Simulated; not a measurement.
# C3H7FSi: energies of removing a hydrogen in Python

Aim: energies of removing a hydrogen, for C3H7FSi, run from a script.

Program: an electronic-structure code through its Python package. Level of theory: PBE/6-31G*. These are calculated values, not measurements.

## Step 1: Starting point

Bond lengths: C1–C2 1.308 Å, C2–C3 1.476 Å, C2–Si4 1.808 Å, Si4–F5 1.644 Å, C1–H6 1.156 Å, C1–H7 1.096 Å, C3–H8 1.062 Å, C3–H9 1.079 Å, C3–H10 1.134 Å, Si4–H11 1.445 Å, Si4–H12 1.532 Å. Angles (14 of 18 angles, heavy atoms first): C1–C2–C3 120.3°, C1–C2–Si4 125.3°, C3–C2–Si4 114.3°, C2–Si4–F5 109.3°, C2–C1–H6 121.4°, C2–C1–H7 126.0°, C2–C3–H8 114.7°, C2–C3–H9 114.3°, C2–C3–H10 112.9°, C2–Si4–H11 114.4°, C2–Si4–H12 109.5°, F5–Si4–H11 108.7°, F5–Si4–H12 106.3°, H6–C1–H7 112.4°.

The script holds or builds the structure itself.

## Step 2: Script

The input, c3h7fsi.py:

```python
'''X-H bond energies and deprotonation of C3H7FSi without relaxation.'''

from dataclasses import dataclass
import logging
import sys

import dft as az
from ase import Atoms

logging.basicConfig(stream=sys.stdout, format='%(name)s: %(message)s')
logger = logging.getLogger('dft_job')
logger.setLevel(logging.INFO)


@dataclass(frozen=True)
class Settings:
    basis: str = '6-31G*'
    xc: str = 'pbe'


cfg = Settings()


def single_point(molecule, charge=0, unpaired=0):
    calc = molecule.calculation().basis(gaussian=cfg.basis).functional(cfg.xc)
    if charge:
        calc = calc.charge(charge)
    if unpaired:
        calc = calc.spin('collinear', total=unpaired)
    report = calc.run().report
    if report['published_state_doubts']:
        print('  doubts:', report['published_state_doubts'])
    return report['free_energy_ev']

def without(molecule, index):
    rest = az.Crystal.molecule()
    for i, site in enumerate(molecule.cartesian_sites):
        if i != index:
            rest = rest.atom(site.symbol, site.position_ang)
    return rest

atoms = Atoms(['C', 'C', 'C', 'Si', 'F', 'H', 'H', 'H', 'H', 'H', 'H', 'H'], positions=[
    (0.2751, 1.5372, -0.2692),
    (0.11, 0.2708, 0.0115),
    (1.0179, -0.407, 0.9571),
    (-1.1305, -0.8118, -0.7352),
    (-2.0928, 0.071, -1.7342),
    (-0.4487, 2.0966, -0.9752),
    (1.0287, 2.2017, 0.1684),
    (0.5439, -0.8056, 1.8198),
    (1.6011, -1.2027, 0.5189),
    (1.7996, 0.2888, 1.3937),
    (-0.5826, -1.9221, -1.4806),
    (-2.0448, -1.3721, 0.359),
])
c3h7fsi = az.Crystal.molecule_from_ase(atoms)

whole = single_point(c3h7fsi, 0)
hydrogen = single_point(az.Crystal.molecule().atom('H', (0, 0, 0)), 0, 1)
logger.info(f'E(molecule) = {whole:.5f} eV, E(H) = {hydrogen:.5f} eV')
for index in [6, 9, 11]:
    radical = single_point(without(c3h7fsi, index), 0, 1)
    logger.info(f'H{index}: homolysis {23.060548 * (radical + hydrogen - whole):.1f} kcal/mol')
    anion = single_point(without(c3h7fsi, index), -1)
    logger.info(f'H{index}: loss of a proton {23.060548 * (anion - whole):.1f} kcal/mol')
```

## Step 3: The calls as engine input

The package turns the script's settings into the engine's input (first run):

```yaml
crystal:
  periodic: [false, false, false]
  atoms:
    - { symbol: C, position_ang: [0.2751, 1.5372, -0.2692] }
    - { symbol: C, position_ang: [0.11, 0.2708, 0.0115] }
    - { symbol: C, position_ang: [1.0179, -0.407, 0.9571] }
    - { symbol: Si, position_ang: [-1.1305, -0.8118, -0.7352] }
    - { symbol: F, position_ang: [-2.0928, 0.071, -1.7342] }
    - { symbol: H, position_ang: [-0.4487, 2.0966, -0.9752] }
    - { symbol: H, position_ang: [1.0287, 2.2017, 0.1684] }
    - { symbol: H, position_ang: [0.5439, -0.8056, 1.8198] }
    - { symbol: H, position_ang: [1.6011, -1.2027, 0.5189] }
    - { symbol: H, position_ang: [1.7996, 0.2888, 1.3937] }
    - { symbol: H, position_ang: [-0.5826, -1.9221, -1.4806] }
    - { symbol: H, position_ang: [-2.0448, -1.3721, 0.359] }
basis:
  gaussian:
    orbitals: "6-31G*"
hamiltonian:
  xc: pbe
```

## Step 4: Running it

Launch:

```bash
> python c3h7fsi.py
```

Standard output:

```text
dft_job: E(molecule) = -13808.36326 eV, E(H) = -13.53580 eV
dft_job: H6: homolysis 114.5 kcal/mol
dft_job: H6: loss of a proton 416.1 kcal/mol
dft_job: H9: homolysis 109.1 kcal/mol
dft_job: H9: loss of a proton 414.8 kcal/mol
dft_job: H11: homolysis 91.9 kcal/mol
dft_job: H11: loss of a proton 398.1 kcal/mol
```

It took 41 s on 1 thread of Arm Neoverse N1, shared host; peak memory 0.22 GiB.

## Step 5: Inputs of later runs

The engine's inputs for some of the other runs:

Run 3, against run 1:

```diff
@@ -10 +9,0 @@
-    - { symbol: H, position_ang: [1.0287, 2.2017, 0.1684] }
@@ -20,0 +20,3 @@
+magnetization:
+  spin_polarized: true
+  initial_magnetization: 1.0
```

Run 5, against run 1:

```diff
@@ -13 +12,0 @@
-    - { symbol: H, position_ang: [1.7996, 0.2888, 1.3937] }
@@ -20,0 +20,3 @@
+magnetization:
+  spin_polarized: true
+  initial_magnetization: 1.0
```

Run 6, against run 1:

```diff
@@ -13 +12,0 @@
-    - { symbol: H, position_ang: [1.7996, 0.2888, 1.3937] }
@@ -20,0 +20 @@
+total_charge: -1.0
```

## Step 6: What the script built

Run 8 starts from these 11 atoms:

```xyz
11

C     0.275    1.537   -0.269
C     0.110    0.271    0.011
C     1.018   -0.407    0.957
Si   -1.131   -0.812   -0.735
F    -2.093    0.071   -1.734
H    -0.449    2.097   -0.975
H     1.029    2.202    0.168
H     0.544   -0.806    1.820
H     1.601   -1.203    0.519
H     1.800    0.289    1.394
H    -0.583   -1.922   -1.481
```

Lines on the test bed's own set-up are left out of the output.

## Step 7: Run by run

One row for each of the 8 runs:

| run | system | unpaired or total moment | energy (eV) | <S²> | SCF cycles | CPU time (s) |
| --- | --- | --- | --- | --- | --- | --- |
| 1 | C3H7FSi | not set | -13808.3633 | 0.00 | 18 | 4.6 |
| 2 | H | 1 | -13.5358 | 0.75 | 8 | 0.05 |
| 3 | C3H6FSi | 1 | -13789.8629 | 0.76 | 18 | 7.2 |
| 4 | C3H6FSi, charge -1 | not set | -13790.3179 | 0.00 | 19 | 4.3 |
| 5 | C3H6FSi | 1 | -13790.0973 | 0.75 | 21 | 7.8 |
| 6 | C3H6FSi, charge -1 | not set | -13790.3749 | 0.00 | 17 | 4 |
| 7 | C3H6FSi | 1 | -13790.8438 | 0.75 | 19 | 7.7 |
| 8 | C3H6FSi, charge -1 | not set | -13791.1014 | 0.00 | 18 | 4.3 |

Totals carry meaning only in balanced differences at one level of theory.

## Step 8: What came out

| quantity | value |
| --- | --- |
| weakest bond to hydrogen among those tried (homolysis) | H11 (counted from 0), 91.9 kcal/mol |
| easiest loss of a proton among those tried | H11, 398.1 kcal/mol |
| runs compared | 8 |

**Reading.** The fragments aren't relaxed and zero-point energy is left out, so these aren't bond dissociation enthalpies. Losing a bare proton in the gas phase costs far more than homolysis, as charges must be parted. All 8 runs converged (8 to 21 cycles). Reading the output:
- The geometry is a force-field or estimated start, not a minimum of this method, and the basis set is short of its limit. All parts are taken at fixed geometry, without zero-point energy.
- Anions want diffuse functions, which this basis lacks.
